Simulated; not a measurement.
**YAgS2 (I-III-VI2 or I-V-VI2 ordering on rocksalt lattice): optics inputs, tried as typed**

Aim: run 4 optics inputs for YAgS2 (I-III-VI2 or I-V-VI2 ordering on rocksalt lattice) as typed, and read from each log whether it ends well.

Method: plane waves, PAW; the settings change from run to run, as each input shows.

**1. The starting structure**

The structure is tetragonal, space group P4/mmm (No. 123). The conventional cell has a = 3.939 Å, b = 3.939 Å, c = 5.434 Å, α = 90.00°, β = 90.00°, γ = 90.00°. Ag (site symmetry 4/mmm) is surrounded by 6 S at 2.72 to 2.79 Å. Around S (site symmetry 4/mmm) lie 2 Ag at 2.72 Å and 4 Y at 2.79 Å. Around Y (site symmetry 4/mmm) lie 6 S at 2.72 to 2.79 Å. S (site symmetry 4/mmm) has 2 Y at 2.72 Å and 4 Ag at 2.79 Å in its first shell of neighbours.

As a file:

```cif
data_structure
_symmetry_space_group_name_H-M 'P 1'
_symmetry_Int_Tables_number 1
_cell_length_a 3.9390
_cell_length_b 3.9390
_cell_length_c 5.4341
_cell_angle_alpha 90.000
_cell_angle_beta 90.000
_cell_angle_gamma 90.000
_cell_volume 84.31
loop_
_atom_site_label
_atom_site_type_symbol
_atom_site_fract_x
_atom_site_fract_y
_atom_site_fract_z
_atom_site_occupancy
Ag1 Ag 0.00000 0.00000 0.00000 1
S1 S 0.00000 0.00000 0.50000 1
Y1 Y 0.50000 0.50000 0.50000 1
S2 S 0.50000 0.50000 0.00000 1
```

The cell was relaxed beforehand with r2SCAN; those runs aren't shown.

For scale, an earlier run with the standard settings (PBE, 6×6×4, gaussian width 0.1 eV, scissors 0 eV) gave tallest peak of ε₂: 12.7 at 3.15 eV.

**2. Try 1**

The input, input.yaml:

```yaml
crystal:
  lattice:
    - [3.9389632214, 0.0, 0.0]
    - [0.0, 3.9389632214, 0.0]
    - [0.0, 0.0, 5.4340929101]
  atoms:
    - { symbol: Ag, position: [0.0, 0.0, 0.0] }
    - { symbol: S, position: [0.0, 0.0, 0.5] }
    - { symbol: "Y", position: [0.5, 0.5, 0.5] }
    - { symbol: S, position: [0.5, 0.5, 0.0] }
kpoints:
  mp_grid: { grid: [1, 1, 1] }
hamiltonian:
  xc: pbesol
scf:
  occupations: { method: fermi_dirac, width: 0.02 }
output:
  optics:
    e_range: [0.5, 15]
    de: 0.1
    sigma: 0.03
    scissors: 0
    scheme: gaussian
    drude_damping: 0.05
    bands: auto
```

Started as:

```
dft run input.yaml --threads 4 --pin off --max-ram 3686MiB --backend cpu --events-out ev --progress --plain --runs-dir out
```

The log of the run:

```text
Warning: RAYON_NUM_THREADS=4 ignored (pool sized by the plan → 4); use --threads N
Engine: dft, x86_64-unknown-linux-gnu
Pseudopotentials: kind: paw
Pseudopotential: Ag, paw, valence charge 19, recommended cutoff 420 eV (normal), Ag.paw
Pseudopotential: S, paw, valence charge 6, recommended cutoff 420 eV (normal), S.paw
Pseudopotential: Y, paw, valence charge 11, recommended cutoff 420 eV (normal), Y.paw
Functional definition: PBEsol
  exchange = pbesol_x
  correlation = pbesol_c
Crystal: 4 atoms, lattice volume = 84.312 Å³
Basis set: ecut = 420 eV, 1651 PW (Γ)
Bands: 26, of which v1, the nominal top of the filled ones, is band 21 counted from 1 (20 counted from 0)
Symmetry: 16 space group operations
Space group: P4/mmm (ITA 123), of the structure as read, at distance tolerance 4.4e-5 Å
k-points: 1
Non-local potential: Ag, projectors of the file, l = 0: 3, l = 1: 2, l = 2: 2, l = 3: 1
Non-local potential: S, projectors of the file, l = 0: 2, l = 1: 2, l = 2: 2
Non-local potential: Y, projectors of the file, l = 0: 3, l = 1: 2, l = 2: 2, l = 3: 1
PAW form: soft (Blöchl's): semilocal exchange-correlation on the pseudo side does not see the compensation charge
PAW frozen core: Ag, regenerated for the run's functional, and the local potential with it (the file was generated under x = pbe(κ = 0.804, μ = 0.2195149727645171), c = pbe(β = 0.06672455060314922))
PAW frozen core: S, regenerated for the run's functional, and the local potential with it (the file was generated under x = pbe(κ = 0.804, μ = 0.2195149727645171), c = pbe(β = 0.06672455060314922))
PAW frozen core: Y, regenerated for the run's functional, and the local potential with it (the file was generated under x = pbe(κ = 0.804, μ = 0.2195149727645171), c = pbe(β = 0.06672455060314922))
PAW one-centre angular grid: Ag, 590 points (default); XC on 64 Gauss nodes
PAW one-centre angular grid: S, 110 points (default); XC on 64 Gauss nodes
PAW one-centre angular grid: Y, 590 points (default); XC on 64 Gauss nodes
Initial density: superposition of atomic densities (neutral atoms: chi_scale 0, normalization atom), corrected by the library's trained network
Initial wavefunctions: pseudopotential atomic-orbital guess
Functional: x = pbesol(κ = 0.804, μ = 0.12345679012345678), c = pbesol(β = 0.046)
SCF iter   1: F=—  HF=-13084.296582 eV  |F-HF|=—  |Δ(HF+E_count)|=         —  Δρ=5.12e-2  dr2=4.04e0  ethr=1.77e-3  ⟨swp⟩=5.0  Hψ=100  notcnv=0
preconditioner: auto → Resta (q_TF=auto, 2.429 Å⁻¹)  ε∞=7.1  [insulator: Δε(μ)=0.932 eV  Ē_g=9.282 eV  σ=0.020 eV  W_gap=1.00  n_scr=20 (ndim 8)  ℏωp=22.9 eV  f_vac=0.000  D(μ)=0.00/eV (n_scr^D=0)  ε∞_Penn≈7.1]
SCF iter   2: F=—  HF=-13083.207958 eV  |F-HF|=—  |Δ(HF+E_count)|=    1.09e0  Δρ=2.04e-2  dr2=7.21e-1  ethr=1.77e-3  ⟨swp⟩=3.0  Hψ=55  notcnv=0
preconditioner: auto → Kerker (q_TF=auto, 2.429 Å⁻¹)  [metal: Δε(μ)=0.045 eV  Ē_g=5.515 eV  σ=0.020 eV  W_gap=0.49  n_scr=20 (ndim 8)  ℏωp=20.6 eV  f_vac=0.000  D(μ)=50.85/eV (n_scr^D=1634)]
SCF iter   3: F=—  HF=-13083.204004 eV  |F-HF|=—  |Δ(HF+E_count)|=   3.95e-3  Δρ=2.23e-2  dr2=9.96e-1  ethr=1.72e-3  ⟨swp⟩=1.0  Hψ=34  notcnv=0
SCF iter   4: F=—  HF=-13083.375128 eV  |F-HF|=—  |Δ(HF+E_count)|=   1.71e-1  Δρ=6.05e-2  dr2=8.95e0  ethr=1.72e-3  ⟨swp⟩=2.0  Hψ=44  notcnv=0  recentre
SCF iter   5: F=—  HF=-13083.098600 eV  |F-HF|=—  |Δ(HF+E_count)|=   2.77e-1  Δρ=4.12e-3  dr2=2.81e-2  ethr=1.72e-3  ⟨swp⟩=1.0  Hψ=34  notcnv=0
SCF iter   6: F=—  HF=-13083.102121 eV  |F-HF|=—  |Δ(HF+E_count)|=   3.52e-3  Δρ=9.47e-3  dr2=2.04e-1  ethr=6.69e-5  ⟨swp⟩=3.0  Hψ=47  notcnv=0
SCF iter   7: F=—  HF=-13083.098105 eV  |F-HF|=—  |Δ(HF+E_count)|=   4.02e-3  Δρ=3.01e-3  dr2=1.58e-2  ethr=6.69e-5  ⟨swp⟩=2.0  Hψ=29  notcnv=0
SCF iter   8: F=—  HF=-13083.097560 eV  |F-HF|=—  |Δ(HF+E_count)|=   5.45e-4  Δρ=1.33e-3  dr2=4.98e-3  ethr=3.77e-5  ⟨swp⟩=1.0  Hψ=26  notcnv=0
SCF iter   9: F=—  HF=-13083.097487 eV  |F-HF|=—  |Δ(HF+E_count)|=   7.34e-5  Δρ=1.04e-3  dr2=1.85e-3  ethr=1.18e-5  ⟨swp⟩=1.0  Hψ=26  notcnv=0
SCF iter  10: F=—  HF=-13083.097454 eV  |F-HF|=—  |Δ(HF+E_count)|=   3.27e-5  Δρ=8.36e-4  dr2=1.26e-3  ethr=4.42e-6  ⟨swp⟩=1.0  Hψ=26  notcnv=0
SCF iter  11: F=—  HF=-13083.097422 eV  |F-HF|=—  |Δ(HF+E_count)|=   3.21e-5  Δρ=2.35e-4  dr2=1.01e-4  ethr=3.01e-6  ⟨swp⟩=1.0  Hψ=26  notcnv=0
SCF iter  12: F=—  HF=-13083.097325 eV  |F-HF|=—  |Δ(HF+E_count)|=   9.76e-5  Δρ=1.53e-5  dr2=3.86e-7  ethr=2.42e-7  ⟨swp⟩=1.0  Hψ=26  notcnv=0
SCF iter  13: F=—  HF=-13083.097408 eV  |F-HF|=—  |Δ(HF+E_count)|=   8.35e-5  Δρ=4.39e-6  dr2=2.52e-8  ethr=9.19e-10  ⟨swp⟩=2.0  Hψ=40  notcnv=0
SCF iter  14: F=—  HF=-13083.097408 eV  |F-HF|=—  |Δ(HF+E_count)|=  5.37e-10  Δρ=2.62e-6  dr2=1.15e-8  ethr=6.00e-11  ⟨swp⟩=2.0  Hψ=38  notcnv=0
SCF iter  15: F=—  HF=-13083.097408 eV  |F-HF|=—  |Δ(HF+E_count)|=  1.76e-10  Δρ=1.04e-6  dr2=2.09e-9  ethr=2.73e-11  ⟨swp⟩=1.0  Hψ=26  notcnv=0
SCF iter  16: F=—  HF=-13083.097408 eV  |F-HF|=—  |Δ(HF+E_count)|=  8.55e-11  Δρ=4.19e-7  dr2=3.55e-10  ethr=4.99e-12  ⟨swp⟩=1.0  Hψ=26  notcnv=0
SCF iter  17: F=-13083.097408 eV  HF=-13083.097408 eV  |F-HF|=3.64e-12  |Δ(HF+E_count)|=  5.46e-12  Δρ=5.27e-8  dr2=4.68e-12  ethr=1.00e-12  ⟨swp⟩=1.0  Hψ=56  notcnv=0
SCF 1 converged in 17 iterations: F = -13083.097408 eV  dr2 = 4.68e-12
NSCF: frozen V_eff on 1 k-points
Optics k sum: 0 of 1 k-points
[...]
WARN: output.optics: on 19 of the rows wanted, those up to 34.071 eV, the energy-loss function is not bounded in the bands left out, and is left empty along some axis. In full: what the bands over the 100 summed would add to eps1, eps2 and the energy-loss function is held between a lower and an upper bound (11 Lanczos steps). eps1, eps2 and their loss function (loss_summed_bands) are given on every row as the summed bands alone make them. Along an axis, on a row where the two bounds hold the loss function to about 1 % of the greater of itself and 0.5 % of |1/eps|, its cell (loss_completed) is given, with the completed eps1 and eps2 that it is formed of (a cell that is left empty reads nan in the table and null in the record). The two bounds hold it so along every axis on 127 of the 146 rows up to 15.000 eV; on the other 19, the lowest at 12.600 eV, those cells are left empty along some axis; the steps ended with no row wanted left that a further step could bound, as where the summed bands' own error is too great, or, of a sum inside the cells of its k-points, where these part, or are assumed to part, too far in what the bands left out add (a denser output.optics.nscf_kmesh narrows that). The run works to bound the rows up to 34.071 eV and no higher ones: a peak of the loss function over that energy may be left empty with no warning. To have the run work for it, set output.optics.bands.spectra_wanted_up_to to a higher energy. perfect_screening_sum, loss_f_sum_n_eff and, beside carriers, perfect_screening_limit are those of loss_summed_bands: over the bounded function the two sums would run over rows that are not all bounded, and lack what the bands left out lay past the top of the energy grid. Bounded is said of the bands left out alone, which are those that the basis at basis.ecutwfc holds: it says nothing of that cutoff, of the k-point mesh, of what the sum inside its cells errs by (eps2_relative_error), of the factors of all_electron_strengths, nor of how far the SCF is converged. The bands left out are taken at the k-points, and what their mean over the points' cells stands off that by is in neither bound: what is assumed of it, which the test of a row counts in, is 0.50 % of |eps| at the most among the values given; a lone k-point or star has no spread of its own, and two or three are taken to part by no less than one; an output.optics.nscf_kmesh whose points fall into four stars or more gives its own (unshifted, two points a side of a simple cubic cell, which gave two of 64 atoms their empty rows back, and three of a face- or body-centred one)
SCF converged after 17 iterations
Free energy (F): -13083.097408 eV
Harris-Foulkes:  -13083.097408 eV  (|F-HF|=3.64e-12)
Internal energy: -13083.045007 eV  (E = F + TS)
E sigma→0 (E₀):  -13083.071208 eV
Entropy (-TS):   -0.052402 eV (-13.100 meV/atom)
Fermi energy:    9.425180 eV
--- Per-component energies (eV) ---
  E_band       = -433.696747
  E_kinetic    = 1060.666159
  E_local      = -3962.548567  (includes V_loc(G=0)·N_el)
  E_nonlocal   = 186.822657
  E_hartree    = 1682.916057
  E_xc         = -549.674779
  E_vxc        = -609.806201  (∫ρ·V_xc dr)
  E_paw        = -7776.260603  (= ΣΔE_a)
  E_vpaw       = -474.663180  (= ΣTr[D̂ρ^β])
  E_aug_tail   = 0.000301  (compensation charges beyond the density's cutoff)
  E_ewald      = -3725.561643
  E_core_change = 0.595410  (= ΣΔE_core)
  E_smearing   = -0.052402  (= −TS)
  E_closure    = 0.000000  (closes the sum)
  Σ components = -13083.097408   (vs F -13083.097408, Δ=0.00e0)
--- Band table (eV) ---
  k-point 0: bands = ["-81.7566", "-45.2901", "-45.2901", "-45.1661", "-33.9911", "-13.9841", "-13.8650", "-13.8650", "-2.4421", "-1.4763", "5.5752", "5.8924", "5.9648", "5.9648", "6.2376", "6.3066", "8.1219", "8.1219", "9.3070", "9.3854", "9.3854", "9.4478", "11.2948", "11.7032", "11.9071", "11.9071"]
```

It took 5.5 s on 4 threads of Intel Xeon Platinum 8488C (Sapphire Rapids), shared host; peak memory 0.68 GiB.

From the head of optics.tsv:

```
# eps2_relative_error = 0.1431
# drude_weight_relative_error = 14.3016
# drude_damping_ev = 5e-2
# drude_plasma_energy_squared_ev2(xx yy zz xy xz yz) = 12.628253 12.628253 13.499324 0.000000 0.000000 0.000000
# drude_plasma_energy_ev(xx yy zz) = 3.553625 3.553625 3.674143
# f_sum_n_eff(xx yy zz) = 32.967814 32.967814 33.104090 of n_electrons = 42.000000
# n_bands = 100
# n_bands_set_by = photon_energy
# valid_up_to_ev = 34.160477
```

The dielectric function from optics.tsv (yy equals xx), one row in 5 (narrow peaks fall between the rows):

```
E (eV)  ε₂ xx  ε₂ zz   ε₁ xx   ε₁ zz
  0.50   5.72   5.48  -36.33  -38.74
  1.00   2.21   0.81   -0.70    2.84
  1.50   0.86   2.50    9.09   16.98
  2.00  10.43  22.71   16.55   22.95
  2.50  17.28  27.62    5.67   -3.34
  3.00   9.92   7.65    2.10   -6.02
  3.50   9.31   4.43    4.47    2.98
  4.00   8.84   7.23    4.68    8.10
  4.50  10.45  17.29    2.60    1.76
  5.00   9.75  10.33    0.44   -3.62
  5.50   9.11   7.48   -0.23   -2.25
  6.00   6.47   5.50   -2.47   -1.85
  6.50   5.96   5.38   -1.35   -1.33
  7.00   5.00   4.14   -1.59   -1.14
  7.50   4.08   4.47   -1.80   -0.81
  8.00   3.73   4.33   -1.36   -1.48
  8.50   3.54   2.87   -1.40   -1.79
  9.00   2.88   2.57   -1.14   -0.78
  9.50   2.51   2.83   -1.33   -0.69
 10.00   1.87   2.44   -0.70   -0.79
 10.50   2.77   2.36   -0.16   -0.53
 11.00   2.39   2.51   -0.98   -0.67
 11.50   1.89   2.78   -0.89   -1.64
 12.00   1.46   1.71   -0.74   -1.22
 12.50   1.25   1.00   -0.49   -0.99
 13.00   1.28   1.24   -0.25   -0.16
 13.50   1.35   1.14   -0.31   -0.53
 14.00   1.34   1.31   -0.33   -0.45
 14.50   1.05   0.75   -0.52   -0.59
 15.00   0.78   0.78   -0.34   -0.28
```

Tallest peaks of ε₂ (mean of the periodic axes): 24.3 at 2.40 eV, 12.7 at 4.50 eV, 11.9 at 4.70 eV. The range starts at 0.5 eV, above the onset, so lower lines are cut off. The program's own estimate of the error of ε₂ is over 5 %, so the mesh doesn't settle this spectrum.

What is wrong: No error, yet the numbers are spoiled by the input. The mesh is a single k point. Cure: use a mesh like that of the sound run.

**3. Try 2**

Changes to input.yaml since step 2:

```diff
@@ -11,5 +11,5 @@
 kpoints:
-  mp_grid: { grid: [1, 1, 1] }
+  mp_grid: { grid: [6, 6, 4] }
 hamiltonian:
-  xc: pbesol
+  xc: pbe
 scf:
@@ -18,8 +18,8 @@
   optics:
-    e_range: [0.5, 15]
-    de: 0.1
-    sigma: 0.03
+    e_range: [0.5, 20]
+    de: 0.2
+    sigma: 0.25
     scissors: 0
     scheme: gaussian
-    drude_damping: 0.05
+    drude_damping: 0.02
     bands: auto
```

Started as:

```
dft run input.yaml --threads 4 --pin off --max-ram 3686MiB --backend cpu --events-out ev --progress --plain --runs-dir out
```

The log of the run:

```text
Warning: RAYON_NUM_THREADS=4 ignored (pool sized by the plan → 4); use --threads N
[... 5 set-up lines as earlier in the session ...]
Functional definition: PBE
  parameter kappa = 0.804
  parameter beta = 0.06672455060314922
  exchange = pbe_x(kappa = kappa, mu = beta*pi^2/3)
  correlation = pbe_c(beta = beta)
Crystal: 4 atoms, lattice volume = 84.312 Å³
Basis set: ecut = 420 eV, 1651 PW (Γ)
Bands: 26, of which v1, the nominal top of the filled ones, is band 21 counted from 1 (20 counted from 0)
[... 2 set-up lines as earlier in the session ...]
k-points: 30 of 144
[... 9 set-up lines as earlier in the session ...]
Functional: x = pbe(κ = 0.804, μ = 0.2195149727645171), c = pbe(β = 0.06672455060314922)
SCF iter   1: F=—  HF=-13248.304863 eV  |F-HF|=—  |Δ(HF+E_count)|=         —  Δρ=1.62e-3  dr2=2.46e-3  ethr=1.77e-3  ⟨swp⟩=5.9  Hψ=3120  notcnv=0
preconditioner: auto → Kerker (q_TF=auto, 2.429 Å⁻¹)  [metal: Δε(μ)=0.020 eV  Ē_g=7.653 eV  σ=0.020 eV  W_gap=0.24  n_scr=20 (ndim 8)  ℏωp=20.6 eV  f_vac=0.000  D(μ)=3.35/eV (n_scr^D=28)]
SCF iter   2: F=—  HF=-13248.307121 eV  |F-HF|=—  |Δ(HF+E_count)|=   2.26e-3  Δρ=7.90e-4  dr2=5.18e-4  ethr=5.85e-6  ⟨swp⟩=2.9  Hψ=1634  notcnv=0  defer=3
SCF iter   3: F=—  HF=-13248.307207 eV  |F-HF|=—  |Δ(HF+E_count)|=   8.58e-5  Δρ=2.50e-4  dr2=7.50e-5  ethr=1.23e-6  ⟨swp⟩=2.1  Hψ=1066  notcnv=0  defer=3
SCF iter   4: F=—  HF=-13248.307207 eV  |F-HF|=—  |Δ(HF+E_count)|=   3.05e-7  Δρ=9.12e-5  dr2=1.21e-5  ethr=1.79e-7  ⟨swp⟩=2.2  Hψ=1087  notcnv=0  defer=3
SCF iter   5: F=—  HF=-13248.307221 eV  |F-HF|=—  |Δ(HF+E_count)|=   1.45e-5  Δρ=3.06e-5  dr2=1.23e-6  ethr=2.88e-8  ⟨swp⟩=2.3  Hψ=1252  notcnv=0  defer=3
SCF iter   6: F=—  HF=-13248.307204 eV  |F-HF|=—  |Δ(HF+E_count)|=   1.77e-5  Δρ=7.90e-6  dr2=7.54e-8  ethr=2.92e-9  ⟨swp⟩=2.2  Hψ=1171  notcnv=0  defer=3
SCF iter   7: F=—  HF=-13248.307204 eV  |F-HF|=—  |Δ(HF+E_count)|=   2.33e-8  Δρ=1.38e-6  dr2=3.03e-9  ethr=1.80e-10  ⟨swp⟩=2.5  Hψ=1191  notcnv=0  defer=3
SCF iter   8: F=—  HF=-13248.307204 eV  |F-HF|=—  |Δ(HF+E_count)|=  8.62e-10  Δρ=4.20e-7  dr2=2.68e-10  ethr=7.21e-12  ⟨swp⟩=2.1  Hψ=1102  notcnv=0  defer=3
SCF iter   9: F=-13248.307204 eV  HF=-13248.307204 eV  |F-HF|=3.64e-12  |Δ(HF+E_count)|=  3.64e-11  Δρ=1.03e-7  dr2=9.62e-12  ethr=1.00e-12  ⟨swp⟩=4.4  Hψ=2403  notcnv=0
SCF 1 converged in 9 iterations: F = -13248.307204 eV  dr2 = 9.62e-12
NSCF: frozen V_eff on 30 k-points
Optics k sum: 0 of 30 k-points
[...]
output.optics: what the bands over the 103 summed would add to eps1, eps2 and the energy-loss function is held between a lower and an upper bound (5 Lanczos steps). eps1, eps2 and their loss function (loss_summed_bands) are given on every row as the summed bands alone make them. Along an axis, on a row where the two bounds hold the loss function to about 1 % of the greater of itself and 0.5 % of |1/eps|, its cell (loss_completed) is given, with the completed eps1 and eps2 that it is formed of (a cell that is left empty reads nan in the table and null in the record). The two bounds hold it so along every axis on all 98 rows up to 20.000 eV. The run works to bound the rows up to 34.071 eV and no higher ones: a peak of the loss function over that energy may be left empty with no warning. To have the run work for it, set output.optics.bands.spectra_wanted_up_to to a higher energy. perfect_screening_sum, loss_f_sum_n_eff and, beside carriers, perfect_screening_limit are those of loss_summed_bands: over the bounded function the two sums would run over rows that are not all bounded, and lack what the bands left out lay past the top of the energy grid. Bounded is said of the bands left out alone, which are those that the basis at basis.ecutwfc holds: it says nothing of that cutoff, of the k-point mesh, of what the sum inside its cells errs by (eps2_relative_error), of the factors of all_electron_strengths, nor of how far the SCF is converged. The bands left out are taken at the k-points, and what their mean over the points' cells stands off that by is in neither bound: the run's estimate of it, which the test of a row counts in, is 0.03 % of |eps| at the most among the values given; where the mean stood off by over 0.5 % the points' spread read 0.1 to 3 times that
SCF converged after 9 iterations
Free energy (F): -13248.307204 eV
Harris-Foulkes:  -13248.307204 eV  (|F-HF|=3.64e-12)
Internal energy: -13248.302853 eV  (E = F + TS)
E sigma→0 (E₀):  -13248.305028 eV
Entropy (-TS):   -0.004351 eV (-1.088 meV/atom)
Fermi energy:    10.500483 eV
--- Per-component energies (eV) ---
  E_band       = -426.523545
  E_kinetic    = 1046.840861
  E_local      = -3975.536821  (includes V_loc(G=0)·N_el)
  E_nonlocal   = 188.500962
  E_hartree    = 1700.262852
  E_xc         = -553.097510
  E_vxc        = -609.714683  (∫ρ·V_xc dr)
  E_paw        = -7929.711878  (= ΣΔE_a)
  E_vpaw       = -477.139818  (= ΣTr[D̂ρ^β])
  E_aug_tail   = 0.000323  (compensation charges beyond the density's cutoff)
  E_ewald      = -3725.561643
  E_smearing   = -0.004351  (= −TS)
  E_closure    = 0.000000  (closes the sum)
  Σ components = -13248.307204   (vs F -13248.307204, Δ=0.00e0)
--- Band table (eV; the first three rows and the last of 30) ---
  k-point 0: bands = ["-80.6395", "-44.2053", "-44.1236", "-44.1236", "-32.9596", "-12.9341", "-12.9341", "-12.9148", "-3.3610", "-2.1659", "5.9048", "6.5516", "6.8315", "6.8315", "6.8680", "7.0011", "7.3706", "7.3706", "8.6875", "8.7405", "8.7405", "9.8310", "11.4182", "12.1051", "12.5683", "12.5683"]
  k-point 1: bands = ["-80.6395", "-44.2053", "-44.1236", "-44.1236", "-32.9595", "-12.9339", "-12.9339", "-12.9267", "-3.2611", "-2.1049", "5.3237", "6.5694", "6.6092", "6.6092", "6.7838", "6.8712", "7.6981", "7.6981", "8.3575", "8.5203", "8.5203", "9.8006", "12.0958", "12.4219", "13.0900", "13.0900"]
  k-point 2: bands = ["-80.6395", "-44.2054", "-44.1236", "-44.1236", "-32.9594", "-12.9386", "-12.9338", "-12.9338", "-3.1563", "-2.0438", "5.0093", "6.1432", "6.4722", "6.4722", "6.5876", "6.8744", "8.1292", "8.1292", "8.1351", "8.1351", "8.4164", "9.7696", "12.0865", "12.9980", "13.6788", "13.6788"]
  k-point 29: bands = ["-80.6395", "-44.2052", "-44.1248", "-44.1248", "-32.9451", "-13.0561", "-13.0561", "-12.9111", "-2.8328", "-1.5735", "5.2167", "5.7882", "5.7882", "6.4861", "6.4861", "6.6073", "7.2502", "7.4340", "7.5767", "7.5767", "8.3039", "12.6189", "12.6189", "13.6621", "14.0424", "14.3626"]
```

Run time: 54 s. Hardware: 4 threads of Intel Xeon Platinum 8488C (Sapphire Rapids), shared host; peak memory 1.1 GiB.

optics.tsv begins:

```
# eps2_relative_error = 0.0006
# drude_weight_relative_error = 0.0583
# drude_damping_ev = 2e-2
# drude_plasma_energy_squared_ev2(xx yy zz xy xz yz) = 9.122828 9.122828 5.512333 0.000000 0.000000 0.000000
# drude_plasma_energy_ev(xx yy zz) = 3.020402 3.020402 2.347836
# f_sum_n_eff(xx yy zz) = 32.766322 32.766322 32.809242 of n_electrons = 42.000000
# n_bands = 103
# n_bands_set_by = photon_energy
# valid_up_to_ev = 44.797691
```

The dielectric function from optics.tsv (yy equals xx), one row in 7 (narrow peaks fall between the rows):

```tsv
E (eV)	ε₂ xx	ε₂ zz	ε₁ xx	ε₁ zz
0.60	1.93	0.71	-17.80	-6.02
2.00	0.27	0.30	8.12	11.74
3.40	9.45	12.94	5.95	4.03
4.80	8.22	8.97	3.20	9.83
6.20	7.57	7.22	1.04	-1.87
7.60	5.59	4.95	-0.30	-0.89
9.00	3.85	2.70	-1.66	-1.48
10.40	2.51	2.29	-0.41	-0.70
11.80	1.88	2.02	-0.86	-0.66
13.20	1.19	1.35	-0.35	-0.48
14.60	1.16	0.89	-0.16	-0.43
16.00	0.74	0.65	-0.25	-0.17
17.40	0.48	0.48	0.21	0.17
18.80	0.38	0.37	0.36	0.39
```

Tallest peaks of ε₂ (mean of the periodic axes): 11.5 at 3.20 eV, 10.1 at 5.20 eV, 5.4 at 7.60 eV.

[end of part 1 of 2]
